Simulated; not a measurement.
# One shape, several levels: doublet [CH5InO2]+

We compute a comparison of 6 runs (U-wB97M-V/def2-SVP, UB2PLYP/def2-SVP, UPBE/def2-SVP, RPA@PBE/def2-SVP, UMP2/def2-SVP, UBCCD(T)/def2-SVP) of doublet [CH5InO2]+. 

The calculation is run with an electronic-structure code.

57 further runs of the same task are left out: 1 that didn't finish, 56 set aside as unsound or not needed. Runs told in other sessions of the task aren't counted.

## Step 1: Starting point

[CH5InO2]+: 9 atoms, total charge +1, spin state doublet. SMILES of the parent species: `[CH3][In]([OH])[OH]`. The coordinates come from a PBE0-D4/def2-TZVP relaxation. This is one conformer, not always the lowest. That shape belongs to the parent species and isn't relaxed for this state.

Bond lengths: C1–In2 2.127 Å, In2–O3 1.981 Å, In2–O4 1.993 Å, C1–H5 1.090 Å, C1–H6 1.090 Å, C1–H7 1.089 Å, O3–H8 0.961 Å, O4–H9 0.959 Å. Some angles: C1–In2–O3 124.7°, C1–In2–O4 129.1°, O3–In2–O4 106.2°, In2–C1–H5 109.8°, In2–C1–H6 109.5°, In2–C1–H7 109.4°, In2–O3–H8 111.0°, In2–O4–H9 114.4°, H5–C1–H6 109.0°, H5–C1–H7 109.7°.

## Step 2: The energy at U-wB97M-V/def2-SVP (core potential) (run 1)

input.yaml

```yaml
crystal:
  periodic: [false, false, false]
  atoms:
    - {symbol: C, position_ang: [-0.086600, 0.920200, -1.366200]}
    - {symbol: In, position_ang: [0.122900, -0.336100, 0.337800]}
    - {symbol: O, position_ang: [1.440800, -1.806000, 0.500900]}
    - {symbol: O, position_ang: [-0.898600, -0.312900, 2.048600]}
    - {symbol: H, position_ang: [-1.126400, 0.929200, -1.692800]}
    - {symbol: H, position_ang: [0.212100, 1.936300, -1.107700]}
    - {symbol: H, position_ang: [0.547500, 0.548900, -2.169800]}
    - {symbol: H, position_ang: [1.365500, -2.243400, 1.353100]}
    - {symbol: H, position_ang: [-1.577100, 0.363700, 2.096100]}
basis:
  gaussian:
    orbitals: def2-SVP
total_charge: 1
magnetization:
  spin_polarized: true
  initial_magnetization: 1
hamiltonian:
  xc: {name: wB97M-V}
accuracy: high
output: {orbitals: {seedname: orbitals}}
```

Command:

```bash
$ dft run input.yaml --threads 1 --pin off --max-ram 3480MiB --events-out events.jsonl --progress --plain --runs-dir runs
```

What it wrote:

```text
Warning: RAYON_NUM_THREADS=1 ignored (pool sized by the plan → 1); use --threads N
Functional definition: wB97M-V
  name "wB97M-V"
  parameter omega = 0.3/bohr
  parameter cx = 0.15
  parameter cx01 = 1.007
  parameter cx10 = 0.259
  parameter css00 = 0.443
  parameter css04 = -1.437
  parameter css10 = -4.535
  parameter css20 = -3.390
  parameter css43 = 4.278
  parameter cos00 = 1.000
  parameter cos10 = 1.358
  parameter cos20 = 2.924
  parameter cos21 = -8.812
  parameter cos60 = -1.390
  parameter cos61 = 9.142
  parameter b = 6.0
  parameter c = 0.01
  gx(w, u) = 1 - cx + cx01*u + cx10*w
  gss(w, u) = css00 + css04*u^4 + css10*w + css20*w^2 + css43*w^4*u^3
  gos(w, u) = cos00 + cos10*w + (cos20 + cos21*u)*w^2 + (cos60 + cos61*u)*w^6
  exchange = spin_sum(e_x_unif_sr(omega)*gx(b97_w, b97_u_x)) + cx*exact_x_sr(omega) + exact_x_lr(omega)
  correlation = spin_sum(e_c_pw_mod_same_spin*gss(b97_w, b97_u_same))
      + integral(e_c_pw_mod_opposite_spin*gos(b97_w_opposite, b97_u_opposite)) + vv10(b, c)
2221 factors; integrals over basis functions are off by at most 2.0e-8 eV
411 factors; integrals over basis functions are off by at most 2.8e-9 eV
mean field evaluation 1: about -10351.5473 eV, gradient 6.6e1 eV
mean field evaluation 2: about -10316.5453 eV, gradient 1.1e2 eV
mean field evaluation 4: about -10368.4043 eV, gradient 4.1e0 eV
mean field evaluation 8: about -10368.6452 eV, gradient 7.4e-1 eV
mean field evaluation 16: about -10368.7997 eV, gradient 2.6e-1 eV
mean field evaluation 32: about -10368.8021 eV, gradient 1.7e-3 eV
mean field evaluation 64: about -10368.4856 eV, gradient 5.7e0 eV
mean field -10368.91216229 eV, -381.0504936631 hartree, gradient 3.7e-8 eV, S^2 0.775117; 6 other end points of the search recorded, 0 dependent functions left out
reference -10368.91216814 eV, -381.0504938782 hartree; 24, 23 occupied and 69, 70 virtual orbitals, 2221 factors
Total energy: -10368.91216814 eV, -381.0504938782 hartree
```

Wall time 4.5 min (1 thread of Arm Neoverse V2, shared host); peak memory 1.2 GiB.

## Step 3: The energy at UB2PLYP/def2-SVP (core potential) (run 2)

in.yaml

```yaml
crystal:
  periodic: [false, false, false]
  atoms:
    - {symbol: C, position_ang: [-0.086600, 0.920200, -1.366200]}
    - {symbol: In, position_ang: [0.122900, -0.336100, 0.337800]}
    - {symbol: O, position_ang: [1.440800, -1.806000, 0.500900]}
    - {symbol: O, position_ang: [-0.898600, -0.312900, 2.048600]}
    - {symbol: H, position_ang: [-1.126400, 0.929200, -1.692800]}
    - {symbol: H, position_ang: [0.212100, 1.936300, -1.107700]}
    - {symbol: H, position_ang: [0.547500, 0.548900, -2.169800]}
    - {symbol: H, position_ang: [1.365500, -2.243400, 1.353100]}
    - {symbol: H, position_ang: [-1.577100, 0.363700, 2.096100]}
basis:
  gaussian: {orbitals: def2-SVP}
total_charge: 1
magnetization: {spin_polarized: true, initial_magnetization: 1}
hamiltonian: {xc: {name: B2PLYP}}
correlation: {frozen_orbitals: {C: 1, H: 0, In: 4, O: 1}}
accuracy: high
output: {orbitals: {seedname: orbitals}}
```

Command:

```bash
$ dft run in.yaml --threads 1 --pin off --max-ram 3480MiB --events-out events.jsonl --progress --plain --runs-dir runs
```

What it wrote:

```text
Warning: RAYON_NUM_THREADS=1 ignored (pool sized by the plan → 1); use --threads N
Functional definition: B2PLYP
  name "B2PLYP"
  parameter a = 0.53
  parameter c = 0.27
  exchange = (1 - a)*b88_x + a*exact_x
  correlation = (1 - c)*lyp_c + c*(mp2_os + mp2_ss)
2221 factors; integrals over basis functions are off by at most 2.0e-8 eV
mean field evaluation 1: about -10337.6156 eV, gradient 6.6e1 eV
mean field evaluation 2: about -10337.6923 eV, gradient 6.5e1 eV
mean field evaluation 4: about -10352.5021 eV, gradient 1.7e1 eV
mean field evaluation 8: about -10354.5934 eV, gradient 1.6e0 eV
mean field evaluation 16: about -10354.8260 eV, gradient 1.5e-1 eV
mean field evaluation 32: about -10354.8264 eV, gradient 1.2e-4 eV
mean field evaluation 64: about -10354.7209 eV, gradient 4.1e0 eV
mean field evaluation 96: about -10354.7757 eV, gradient 6.2e-1 eV
mean field evaluation 128: about -10339.8365 eV, gradient 4.6e1 eV
mean field evaluation 160: about -10354.9272 eV, gradient 2.1e-8 eV
mean field evaluation 192: about -10354.9229 eV, gradient 1.7e-1 eV
mean field -10354.92718983 eV, -380.5365554045 hartree, gradient 2.1e-8 eV, S^2 0.758784; 14 other end points of the search recorded, 0 dependent functions left out
7 core orbitals not correlated: weight in the atoms' cores, before any rotation towards them, 1.000 or more for the frozen orbitals, at most 0.000 for the correlated occupied ones
reference -10354.92721742 eV, -380.5365564183 hartree; 17, 16 occupied and 69, 70 virtual orbitals, 2221 factors
second order -19.30575297 eV of doubles, -0.00000000 eV of singles
Total energy: -10360.13977072 eV, -380.7281142190 hartree
```

Run time: 88 s. Hardware: 1 thread of Arm Neoverse V2, shared host; peak memory 0.66 GiB.

## Step 4: The energy at UPBE/def2-SVP (core potential) (run 3)

input.yaml

```yaml
crystal:
  periodic: [false, false, false]
  atoms:
    - symbol: C
      position_ang: [-0.086600, 0.920200, -1.366200]
    - symbol: In
      position_ang: [0.122900, -0.336100, 0.337800]
    - symbol: O
      position_ang: [1.440800, -1.806000, 0.500900]
    - symbol: O
      position_ang: [-0.898600, -0.312900, 2.048600]
    - symbol: H
      position_ang: [-1.126400, 0.929200, -1.692800]
    - symbol: H
      position_ang: [0.212100, 1.936300, -1.107700]
    - symbol: H
      position_ang: [0.547500, 0.548900, -2.169800]
    - symbol: H
      position_ang: [1.365500, -2.243400, 1.353100]
    - symbol: H
      position_ang: [-1.577100, 0.363700, 2.096100]
basis:
  gaussian: {orbitals: def2-SVP}
total_charge: 1
magnetization: {spin_polarized: true, initial_magnetization: 1}
hamiltonian: {xc: pbe}
accuracy: high
output: {orbitals: {seedname: orbitals}}
```

Command:

```bash
$ dft run input.yaml --threads 1 --pin off --max-ram 3480MiB --events-out events.jsonl --progress --plain --runs-dir runs
```

What it wrote:

```text
Warning: RAYON_NUM_THREADS=1 ignored (pool sized by the plan → 1); use --threads N
Functional definition: PBE
  name "PBE"
  parameter kappa = 0.804
  parameter beta = 0.06672455060314922
  exchange = pbe_x(kappa = kappa, mu = beta*pi^2/3)
  correlation = pbe_c(beta = beta)
2221 factors; integrals over basis functions are off by at most 2.0e-8 eV
mean field evaluation 1: about -10334.9470 eV, gradient 8.8e1 eV
mean field evaluation 2: about -10066.3150 eV, gradient 2.0e2 eV
mean field evaluation 4: about -10354.9901 eV, gradient 4.8e1 eV
mean field evaluation 8: about -10366.2202 eV, gradient 1.4e1 eV
mean field evaluation 16: about -10367.4654 eV, gradient 6.2e-1 eV
mean field evaluation 32: about -10367.3956 eV, gradient 1.1e0 eV
mean field evaluation 64: about -10367.2817 eV, gradient 1.0e0 eV
mean field -10367.47357879 eV, -380.9976266944 hartree, gradient 2.6e-8 eV, S^2 0.755314; 7 other end points of the search recorded, 0 dependent functions left out
reference -10367.47358372 eV, -380.9976268756 hartree; 24, 23 occupied and 69, 70 virtual orbitals, 2221 factors
Total energy: -10367.47358372 eV, -380.9976268756 hartree
```

Wall time 26 s (1 thread of Arm Neoverse V2, shared host); peak memory 0.34 GiB.

Runs 4 to 5 aren't shown in full; the table further down has their settings and results.

## Step 5: The energy at UBCCD(T)/def2-SVP (core potential) (run 6)

Edit in.yaml of step 3 so:

```diff
@@ -13,8 +13,13 @@
 basis:
-  gaussian: {orbitals: def2-SVP}
+  gaussian:
+    orbitals: def2-SVP
+correlation:
+  method: bccd_t
+  frozen_orbitals: {C: 1, H: 0, In: 4, O: 1}
+accuracy: high
 total_charge: 1
-magnetization: {spin_polarized: true, initial_magnetization: 1}
-hamiltonian: {xc: {name: B2PLYP}}
-correlation: {frozen_orbitals: {C: 1, H: 0, In: 4, O: 1}}
-accuracy: high
-output: {orbitals: {seedname: orbitals}}
+magnetization:
+  spin_polarized: true
+  initial_magnetization: 1
+scf:
+  omitted_lower_state_checks: [cluster_reference, increment]
```

Command:

```bash
$ dft run in.yaml --threads 1 --pin off --max-ram 3480MiB --events-out events.jsonl --progress --plain --runs-dir runs
```

What it wrote:

```text
Warning: RAYON_NUM_THREADS=1 ignored (pool sized by the plan → 1); use --threads N
[... 15 lines left out ...]
7 core orbitals not correlated: weight in the atoms' cores, before any rotation towards them, 1.000 or more for the frozen orbitals, at most 0.000 for the correlated occupied ones
[... 64 lines left out ...]
Total energy: -10336.65774027 eV, -379.8651655166 hartree
Checks for a lower state left out: cluster_reference, increment
```

It took 5.9 min on 1 thread of Arm Neoverse V2, shared host; peak memory 2 GiB.

## Step 6: All runs side by side

```csv
run,level,frozen core orbitals,energy (Eh),⟨S²⟩,wall time
1,U-wB97M-V/def2-SVP (core potential),–,-381.050494,0.775,4.5 min
2,UB2PLYP/def2-SVP (core potential),7,-380.728114,0.759,88 s
3,UPBE/def2-SVP (core potential),–,-380.997627,0.755,26 s
4,RPA@PBE/def2-SVP (core potential),7,-380.162828,0.755,42 s
5,UMP2/def2-SVP (core potential),7,-379.807897,0.756,17 s
6,UBCCD(T)/def2-SVP (core potential),7,-379.865166,0.756,5.9 min
```

## Step 7: Summary of results

| quantity | value |
| --- | --- |
| run 6: total energy | -379.86517 Eh |
| run 6: correlation energy (7 core orbitals frozen) | -620.5 mEh |
| run 6: (T) correction | -21.03 mEh |
| run 6: ⟨S²⟩ of the reference determinant | 0.756 |

Totals of different functionals can't be ranked against each other. All runs together took 13 min, the longest 5.9 min.
